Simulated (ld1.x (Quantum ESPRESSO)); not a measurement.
**Pseudopotential generation for zinc: RRKJ, PBEsol**

Do these settings give a usable potential? It is generated, then checked for transferability, scattering, ghosts and hardness.

Method: ld1.x (Quantum ESPRESSO) 7.5, PBEsol, scalar-relativistic.

## Step 1: The design

The settings as typed:

```json
{
 "element": "zinc (Zn, Z = 30)",
 "type": "norm-conserving RRKJ (Kleinman–Bylander form)",
 "frozen core": "[Ar]",
 "valence charge": "12",
 "reference configuration": "3d10 4s2 4p0",
 "partial waves": "4p (bound, empty): rc 2.50 bohr; 3d (bound): rc 1.10 bohr; 4s (bound): rc 2.00 bohr",
 "local potential": "the s channel",
 "core correction": "Bessel-smoothed model core inside 1.10 bohr"
}
```

The nodes and maxima of the atom's own shells, from an earlier all-electron run, set the scale for the radii.

All-electron outer shells of the reference configuration (PBEsol, scalar-relativistic, ld1.x):

```
shell  level (eV)  outermost node (bohr)  outermost maximum (bohr)
   3s     -128.92                   0.28                      0.59
   3p      -83.26                   0.25                      0.59
   3d      -10.17                      –                      0.56
   4s       -6.00                   0.85                      2.09
   4p       -1.07                   0.92                      3.04
```

## Step 2: The generation run

Zn.in

```
 &input
   title='Zn', zed=30., rel=1, dft='PBESOL', iswitch=3,
   config='[Ar] 3d10 4s2 4p0',
   nld=3, rlderiv=2.70, eminld=-3.0, emaxld=5.0, deld=0.02
 /
 &inputp
   pseudotype=2, tm=.false., lloc=0,
   nlcc=.true., new_core_ps=.true., rcore=1.10,
   file_pseudopw='Zn.UPF', file_wfcaegen='ae.wfc', file_wfcncgen='nc.wfc', file_beta='beta', file_chi='chi'
 /
3
4P  2  1   0.00   0.00  2.50  2.50  0.0
3D  3  2  10.00   0.00  1.10  1.10  0.0
4S  1  0   2.00   0.00  2.00  2.00  0.0
 &test
   configts(1)='3d10 4s2 4p0'
 /
```

Run with:

```
ld1.x < Zn.in > Zn.out
```

The output, Zn.out (without the banner and most projector matrices):

```text
     Program LD1 v.7.5
     --------------------------- All-electron run ----------------------------

     Zn
     scalar relativistic calculation

     atomic number is 30.00
     dft =PBESOL   lsd =0 sic =0 latt =0  beta=0.20 tr2=1.0E-14
     Exchange-correlation= PBESOL
                           (   1   4  10   8   0   0   0)
     mesh =1201 r(mesh) =  99.36527 a.u. xmin = -7.00 dx = 0.01250
     1 Ry =  13.60569312 eV, c = 137.03599908

     n l     nl                  e(Ry)          e(Ha)          e(eV)
     1 0     1S 1( 2.00)      -699.5044      -349.7522     -9517.2419
     2 0     2S 1( 2.00)       -85.0583       -42.5292     -1157.2776
     2 1     2P 1( 6.00)       -73.7533       -36.8766     -1003.4647
     3 0     3S 1( 2.00)        -9.4756        -4.7378      -128.9227
     3 1     3P 1( 6.00)        -6.1192        -3.0596       -83.2557
     3 2     3D 1(10.00)        -0.7474        -0.3737       -10.1684
     4 0     4S 1( 2.00)        -0.4408        -0.2204        -5.9977
     4 1     4P 1( 0.00)        -0.0790        -0.0395        -1.0753

     final scf error:  5.9E-15 reached in  28 iterations

     Etot =   -3589.203378 Ry,   -1794.601689 Ha,  -48833.599715 eV

     Ekin =    3645.971382 Ry,    1822.985691 Ha,   49605.967760 eV
     Encl =   -8652.161112 Ry,   -4326.080556 Ha, -117718.648944 eV
     Eh   =    1557.122957 Ry,     778.561478 Ha,   21185.737103 eV
     Exc  =    -140.136604 Ry,     -70.068302 Ha,   -1906.655635 eV

     normalization and overlap integrals

     s(1S/1S) =  1.000000  <r> =   0.0503  <r2> =    0.0034  r(max) =   0.0329
     s(2S/2S) =  1.000000  <r> =   0.2264  <r2> =    0.0604  r(max) =   0.1894
     s(2P/2P) =  1.000000  <r> =   0.1984  <r2> =    0.0483  r(max) =   0.1513
     s(3S/3S) =  1.000000  <r> =   0.6815  <r2> =    0.5371  r(max) =   0.5908
     s(3P/3P) =  1.000000  <r> =   0.7137  <r2> =    0.6024  r(max) =   0.5908
     s(3D/3D) =  1.000000  <r> =   0.9119  <r2> =    1.1332  r(max) =   0.5620
     s(4S/4S) =  1.000000  <r> =   2.6422  <r2> =    8.2026  r(max) =   2.0882
     s(4P/4P) =  1.000000  <r> =   4.2950  <r2> =   22.8714  r(max) =   3.0383

     ------------------------ End of All-electron run ------------------------

     --------------------- Generating NC pseudopotential ---------------------

      Generating local pot.: lloc=0, matching radius rcloc =   2.0000

      Computing core charge for nlcc:

       r > 1.10 : true rho core
      Core charge pseudized with two Bessel functions
      Integrated core pseudo-charge :   8.22

      Wfc   4P  rcut= 2.519  Estimated cut-off energy=       27.10 Ry
      This function has    0 nodes for 0 < r <    2.519

      Wfc   3D  rcut= 1.104  Estimated cut-off energy=      191.96 Ry
      This function has    0 nodes for 0 < r <    1.104

     ------------------- End of pseudopotential generation -------------------

     [... the all-electron block is printed once more ...]


     Computing logarithmic derivative in   2.69817
     Computing logarithmic derivative in   2.69817
     Computing the partial wave expansion
       no projector for channel:   0
     R is outside the sphere for l=    1 j= 0.00
     R is outside the sphere for l=    2 j= 0.00

     ---------------------- Testing the pseudopotential ----------------------

     Zn
     scalar relativistic calculation

     atomic number is 30.00   valence charge is 12.00
     dft =PBESOL   lsd =0 sic =0 latt =0  beta=0.20 tr2=1.0E-14
     mesh =1201 r(mesh) =  99.36527 xmin = -7.00 dx = 0.01250

     n l     nl             e AE (Ry)        e PS (Ry)    De AE-PS (Ry)
     3 2     3D   1(10.00)       -0.74737       -0.74737        0.00000
     1 0     4S   1( 2.00)       -0.44082       -0.44082        0.00000
     2 1     4P   1( 0.00)       -0.07904       -0.07904        0.00000

     eps = 4.8E-15  iter = 14

     Etot =   -3589.203378 Ry,   -1794.601689 Ha,  -48833.599715 eV
     Etotps =  -140.514436 Ry,     -70.257218 Ha,   -1911.796296 eV

     Ekin =     171.272160 Ry,      85.636080 Ha,    2330.276444 eV
     Encl =    -192.420090 Ry,     -96.210045 Ha,   -2618.008691 eV
     Ehrt =     118.753675 Ry,      59.376838 Ha,    1615.726065 eV
     Ecxc =     -41.339567 Ry,     -20.669784 Ha,    -562.453463 eV
     (Ecc =     -16.369261 Ry,      -8.184630 Ha,    -222.715137 eV)
     Epseu=    -196.780614 Ry,     -98.390307 Ha,   -2677.336651 eV

     ---------------------- End of pseudopotential test ----------------------
```

Run time: 1.5 s. Hardware: 1 thread of Neoverse-V1, shared host. This counts the later configuration tests of the new file too.

Partial waves on a coarse radial grid (AE all-electron, PS pseudo):

| r (bohr) | 4p AE | 4p PS | 4s AE | 4s PS |
| --- | --- | --- | --- | --- |
| 0.125 | 0.0943 | 0.0012 | 0.1527 | 0.0196 |
| 0.250 | -0.0065 | 0.0051 | 0.0410 | 0.0406 |
| 0.375 | -0.1189 | 0.0123 | -0.1914 | 0.0645 |
| 0.500 | -0.1605 | 0.0236 | -0.2787 | 0.0929 |
| 0.625 | -0.1425 | 0.0398 | -0.2306 | 0.1275 |
| 0.750 | -0.0911 | 0.0616 | -0.1108 | 0.1699 |
| 0.875 | -0.0256 | 0.0891 | 0.0327 | 0.2213 |
| 1.000 | 0.0428 | 0.1219 | 0.1730 | 0.2816 |
| 1.125 | 0.1085 | 0.1590 | 0.2974 | 0.3490 |
| 1.250 | 0.1689 | 0.1990 | 0.4016 | 0.4196 |
| 1.375 | 0.2229 | 0.2400 | 0.4851 | 0.4878 |
| 1.500 | 0.2706 | 0.2803 | 0.5493 | 0.5478 |
| 1.625 | 0.3121 | 0.3180 | 0.5965 | 0.5953 |
| 1.750 | 0.3480 | 0.3521 | 0.6291 | 0.6288 |
| 1.875 | 0.3786 | 0.3817 | 0.6494 | 0.6494 |
| 2.000 | 0.4045 | 0.4067 | 0.6595 | 0.6595 |
| 2.125 | 0.4261 | 0.4275 | 0.6612 | 0.6612 |
| 2.250 | 0.4439 | 0.4445 | 0.6561 | 0.6561 |
| 2.375 | 0.4581 | 0.4583 | 0.6454 | 0.6454 |
| 2.500 | 0.4693 | 0.4693 | 0.6304 | 0.6304 |
| 2.625 | 0.4777 | 0.4777 | 0.6120 | 0.6120 |
| 2.750 | 0.4835 | 0.4835 | 0.5911 | 0.5911 |
| 2.875 | 0.4870 | 0.4870 | 0.5683 | 0.5683 |
| 3.000 | 0.4886 | 0.4886 | 0.5443 | 0.5443 |
| 3.125 | 0.4884 | 0.4884 | 0.5194 | 0.5194 |
| 3.250 | 0.4866 | 0.4866 | 0.4941 | 0.4941 |

## Step 3: Configuration tests

Zn.test.in

```
 &input
   title='Zn', zed=30., rel=1, dft='PBESOL', iswitch=2,
   config='[Ar] 3d10 4s2 4p0'
 /
 &test
   file_pseudo='Zn.UPF', nconf=8,
   configts(1)='3d10 4s2 4p0',
   configts(2)='3d10 4s1 4p0',
   configts(3)='3d10 4s0 4p0',
   configts(4)='3d9 4s0 4p0',
   configts(5)='3d8 4s0 4p0',
   configts(6)='3d9 4s2 4p1',
   configts(7)='3d10 4s1 4p1',
   configts(8)='3d10 4s0 4p2'
 /
```

Run with:

```
ld1.x < Zn.test.in > Zn.test.out
```

Zn.test.out, the pseudopotential blocks, each with the warnings that came before it:

```text
     ---------------------- Testing the pseudopotential ----------------------

     Zn
     scalar relativistic calculation

     atomic number is 30.00   valence charge is 12.00
     dft =PBESOL   lsd =0 sic =0 latt =0  beta=0.20 tr2=1.0E-14
     mesh =1201 r(mesh) =  99.36527 xmin = -7.00 dx = 0.01250

     n l     nl             e AE (Ry)        e PS (Ry)    De AE-PS (Ry)
     3 2     3D   1(10.00)       -0.74737       -0.74737        0.00000
     1 0     4S   1( 2.00)       -0.44082       -0.44082        0.00000
     2 1     4P   1( 0.00)       -0.07904       -0.07904        0.00000

     eps = 8.5E-15  iter = 15

     Etot =   -3589.203378 Ry,   -1794.601689 Ha,  -48833.599715 eV
     Etotps =  -140.514435 Ry,     -70.257217 Ha,   -1911.796275 eV

     Ekin =     171.272160 Ry,      85.636080 Ha,    2330.276456 eV
     Encl =    -192.420089 Ry,     -96.210044 Ha,   -2618.008679 eV
     Ehrt =     118.753674 Ry,      59.376837 Ha,    1615.726050 eV
     Ecxc =     -41.339567 Ry,     -20.669783 Ha,    -562.453461 eV
     (Ecc =     -16.369261 Ry,      -8.184630 Ha,    -222.715137 eV)
     Epseu=    -196.780614 Ry,     -98.390307 Ha,   -2677.336641 eV

     ---------------------- End of pseudopotential test ----------------------

     Warning: n=3, l=2 expected 0 nodes, found 1
     ---------------------- Testing the pseudopotential ----------------------

     Zn
     [...]
     n l     nl             e AE (Ry)        e PS (Ry)    De AE-PS (Ry)
     3 2     3D   1(10.00)       -1.45468       -1.44983       -0.00486
     1 0     4S   1( 1.00)       -1.02785       -1.02915        0.00130
     2 1     4P   1( 0.00)       -0.56657       -0.56728        0.00071

     eps = 2.8E-15  iter = 13

     Etot =   -3588.475779 Ry,   -1794.237890 Ha,  -48823.700231 eV
     Etotps =  -139.786254 Ry,     -69.893127 Ha,   -1901.888877 eV
     dEtot_ae =       0.727599 Ry
     dEtot_ps =       0.728180 Ry,   Delta E=      -0.000582 Ry

     [...]
     ---------------------- End of pseudopotential test ----------------------

     ---------------------- Testing the pseudopotential ----------------------

     Zn
     [...]
     n l     nl             e AE (Ry)        e PS (Ry)    De AE-PS (Ry)
     3 2     3D   1(10.00)       -2.26633       -2.25755       -0.00878  !
     1 0     4S   1( 0.00)       -1.67795       -1.68325        0.00530  !
     2 1     4P   1( 0.00)       -1.13417       -1.13761        0.00345

     eps = 7.1E-15  iter = 15

     Etot =   -3587.127202 Ry,   -1793.563601 Ha,  -48805.351898 eV
     Etotps =  -138.434559 Ry,     -69.217280 Ha,   -1883.498133 eV
     dEtot_ae =       2.076176 Ry
     dEtot_ps =       2.079875 Ry,   Delta E=      -0.003699 Ry

     [...]
     ---------------------- End of pseudopotential test ----------------------

     ---------------------- Testing the pseudopotential ----------------------

     Zn
     [...]
     n l     nl             e AE (Ry)        e PS (Ry)    De AE-PS (Ry)
     3 2     3D   1( 9.00)       -3.72556       -3.79610        0.07054  !
     1 0     4S   1( 0.00)       -2.59338       -2.60429        0.01091  !
     2 1     4P   1( 0.00)       -1.93722       -1.93289       -0.00433

     eps = 4.3E-15  iter = 17

     Etot =   -3584.149866 Ry,   -1792.074933 Ha,  -48764.843178 eV
     Etotps =  -135.429871 Ry,     -67.714935 Ha,   -1842.617258 eV
     dEtot_ae =       5.053512 Ry
     dEtot_ps =       5.084564 Ry,   Delta E=      -0.031052 Ry

     [...]
     ---------------------- End of pseudopotential test ----------------------

     ---------------------- Testing the pseudopotential ----------------------

     Zn
     [...]
     n l     nl             e AE (Ry)        e PS (Ry)    De AE-PS (Ry)
     3 2     3D   1( 8.00)       -5.38835       -5.56926        0.18091  !
     1 0     4S   1( 0.00)       -3.61692       -3.65298        0.03605  !
     2 1     4P   1( 0.00)       -2.85998       -2.84803       -0.01195  !

     eps = 7.3E-15  iter = 12

     Etot =   -3579.609029 Ry,   -1789.804514 Ha,  -48703.061946 eV
     Etotps =  -130.764257 Ry,     -65.382128 Ha,   -1779.138346 eV
     dEtot_ae =       9.594349 Ry
     dEtot_ps =       9.750178 Ry,   Delta E=      -0.155829 Ry

     [...]
     ---------------------- End of pseudopotential test ----------------------

     ---------------------- Testing the pseudopotential ----------------------

     Zn
     [...]
     n l     nl             e AE (Ry)        e PS (Ry)    De AE-PS (Ry)
     3 2     3D   1( 9.00)       -1.33799       -1.40853        0.07054  !
     1 0     4S   1( 2.00)       -0.63730       -0.63691       -0.00039
     2 1     4P   1( 1.00)       -0.19018       -0.18732       -0.00286

     eps = 3.6E-15  iter = 25

     Etot =   -3588.300612 Ry,   -1794.150306 Ha,  -48821.316959 eV
     Etotps =  -139.578868 Ry,     -69.789434 Ha,   -1899.067247 eV
     dEtot_ae =       0.902766 Ry
     dEtot_ps =       0.935566 Ry,   Delta E=      -0.032800 Ry

     [...]
     ---------------------- End of pseudopotential test ----------------------

     ---------------------- Testing the pseudopotential ----------------------

     Zn
     [...]
     n l     nl             e AE (Ry)        e PS (Ry)    De AE-PS (Ry)
     3 2     3D   1(10.00)       -0.90851       -0.90772       -0.00079
     1 0     4S   1( 1.00)       -0.54469       -0.54521        0.00052
     2 1     4P   1( 1.00)       -0.15388       -0.15389        0.00001

     eps = 4.5E-15  iter = 19

     Etot =   -3588.826618 Ry,   -1794.413309 Ha,  -48828.473630 eV
     Etotps =  -140.137395 Ry,     -70.068698 Ha,   -1906.666395 eV
     dEtot_ae =       0.376760 Ry
     dEtot_ps =       0.377039 Ry,   Delta E=      -0.000279 Ry

     [...]
     ---------------------- End of pseudopotential test ----------------------

     ---------------------- Testing the pseudopotential ----------------------

     Zn
     [...]
     n l     nl             e AE (Ry)        e PS (Ry)    De AE-PS (Ry)
     3 2     3D   1(10.00)       -1.04286       -1.04281       -0.00005
     1 0     4S   1( 0.00)       -0.62447       -0.62580        0.00134
     2 1     4P   1( 2.00)       -0.21070       -0.21080        0.00010

     eps = 1.9E-15  iter = 21

     Etot =   -3588.424042 Ry,   -1794.212021 Ha,  -48822.996307 eV
     Etotps =  -139.733928 Ry,     -69.866964 Ha,   -1901.176944 eV
     dEtot_ae =       0.779336 Ry
     dEtot_ps =       0.780506 Ry,   Delta E=      -0.001170 Ry

     [...]
     ---------------------- End of pseudopotential test ----------------------
```

Excitation and ionisation energies from 3d10 4s2 4p0, with the error of the potential. A star marks tests that logged a warning.

| valence configuration | charge | ΔE all-electron (eV) | error AE − PS (meV) |
| --- | --- | --- | --- |
| 3d10 4s1 4p0 * | +1 | 9.899 | -7.9 |
| 3d10 4s0 4p0 | +2 | 28.248 | -50 |
| 3d9 4s0 4p0 | +3 | 68.757 | -422 |
| 3d8 4s0 4p0 | +4 | 130.538 | -2120 |
| 3d9 4s2 4p1 | 0 | 12.283 | -446 |
| 3d10 4s1 4p1 | 0 | 5.126 | -3.8 |
| 3d10 4s0 4p2 | 0 | 10.603 | -16 |

## Step 4: Scattering by logarithmic derivatives

Taken from the files of the generation run. The phase is arctan(r·u′/u) with u = r·R, unwrapped, with energies in Ry. A pole is an energy at which the radial function vanishes at the test radius. The pseudo phase is shifted by a multiple of π to meet the all-electron one at the reference energy. Levels narrower than the energy grid can be missing from the poles. The last column is the largest difference on the grid between −1 and +1 Ry.

| channel | radius (bohr) | reference (Ry) | poles AE | poles PS | window around the reference with phases within 0.05 rad (Ry) | largest difference near zero (rad) |
| --- | --- | --- | --- | --- | --- | --- |
| s | 2.70 | -0.44 | 0.75 | 0.73 | below 2.5 | 0.004 |
| p | 2.70 | -0.08 | 1.76 | 1.76 | below 4.7 | 0.000 |
| d | 2.70 | -0.75 | -0.69, 3.63 | -0.69, 4.38 | below 0.6 | 0.087 |

Phases (rad) along the scan:

| E (Ry) | d AE | d PS | p AE | p PS |
| --- | --- | --- | --- | --- |
| -3.00 | 1.366 | 1.366 | 1.341 | 1.341 |
| -2.52 | 1.348 | 1.349 | 1.317 | 1.317 |
| -2.04 | 1.325 | 1.326 | 1.283 | 1.282 |
| -1.56 | 1.289 | 1.291 | 1.231 | 1.231 |
| -1.08 | 1.203 | 1.206 | 1.143 | 1.142 |
| -0.60 | -1.740 | -1.736 | 0.952 | 0.952 |
| -0.12 | -1.916 | -1.906 | 0.356 | 0.356 |
| 0.36 | -2.055 | -2.029 | -0.855 | -0.855 |
| 0.84 | -2.339 | -2.252 | -1.319 | -1.319 |
| 1.32 | -3.141 | -2.820 | -1.486 | -1.486 |
| 1.80 | -4.083 | -3.796 | -1.576 | -1.577 |
| 2.28 | -4.431 | -4.289 | -1.642 | -1.643 |
| 2.76 | -4.579 | -4.486 | -1.704 | -1.705 |
| 3.24 | -4.663 | -4.588 | -1.775 | -1.777 |
| 3.72 | -4.723 | -4.651 | -1.881 | -1.885 |
| 4.20 | -4.774 | -4.697 | -2.094 | -2.105 |
| 4.68 | -4.827 | -4.735 | -2.723 | -2.768 |

## Step 5: Cutoff and ghost test in a Bessel basis

This step uses the generator's waves and projectors in a separate script. Basis: spherical Bessel functions vanishing at 20 bohr, q² up to the cutoff; potential fixed at the reference.

All-electron valence levels (Ry): 4p -0.0790, 3d -0.7474, 4s -0.4408. The lowest levels of each channel (Ry) by cutoff; the last column sums, over occupied levels, occupation times the distance from the level at 400 Ry. A positive value at high cutoff is not a bound level.

| cutoff (Ry) | p #1 | d #1 | s #1 | f #1 | Σ f·Δε (mRy) |
| --- | --- | --- | --- | --- | --- |
| 8 | -0.0751 | 0.0671 | -0.4302 | 0.1149 | 8166.8 |
| 21 | -0.0790 | 0.0671 | -0.4390 | 0.1149 | 8149.3 |
| 45 | -0.0790 | 0.0670 | -0.4407 | 0.1149 | 8144.7 |
| 90 | -0.0790 | -0.4677 | -0.4408 | 0.1149 | 2796.8 |
| 160 | -0.0790 | -0.7467 | -0.4408 | 0.1149 | 7.2 |
| 230 | -0.0790 | -0.7474 | -0.4408 | 0.1149 | 0.6 |
| 300 | -0.0790 | -0.7474 | -0.4408 | 0.1149 | 0.1 |
| 400 | -0.0790 | -0.7474 | -0.4408 | 0.1149 | 0.0 |

The sum stays within 10 mRy from 160 Ry and within 1 mRy from 230 Ry. The sum leaves out empty levels, which can need more. Ghost test: no level below the all-electron spectrum of its channel (p, d, s, f tested).

## Step 6: Outcome

| quantity | value |
| --- | --- |
| cutoffs for 10 and 1 mRy, occupied levels | 160 Ry and 230 Ry |
| bound ghosts | none found |
| largest test error (AE − PS) | -2120 meV, for 3d8 4s0 4p0 |
| largest phase difference near zero energy, channels read | 0.087 rad |

The worst unpolarised test, 3d8 4s0 4p0, is off by 2120 meV on 130.5 eV; by total energies transferability rates as poor. That test lies far up in energy; among those under 40 eV, nearer to bonding, the largest error is 446 meV. The potential is very hard: the looser tolerance needs 160 Ry. The slowest occupied level is 3d: taken alone it needs 160 Ry to come within 1 mRy, against 30 Ry for 4s. No bound ghost shows below the valence levels. Near zero energy the largest phase difference among the channels read is 0.09 rad, in the d channel. All of this concerns the isolated atom, not yet a solid.
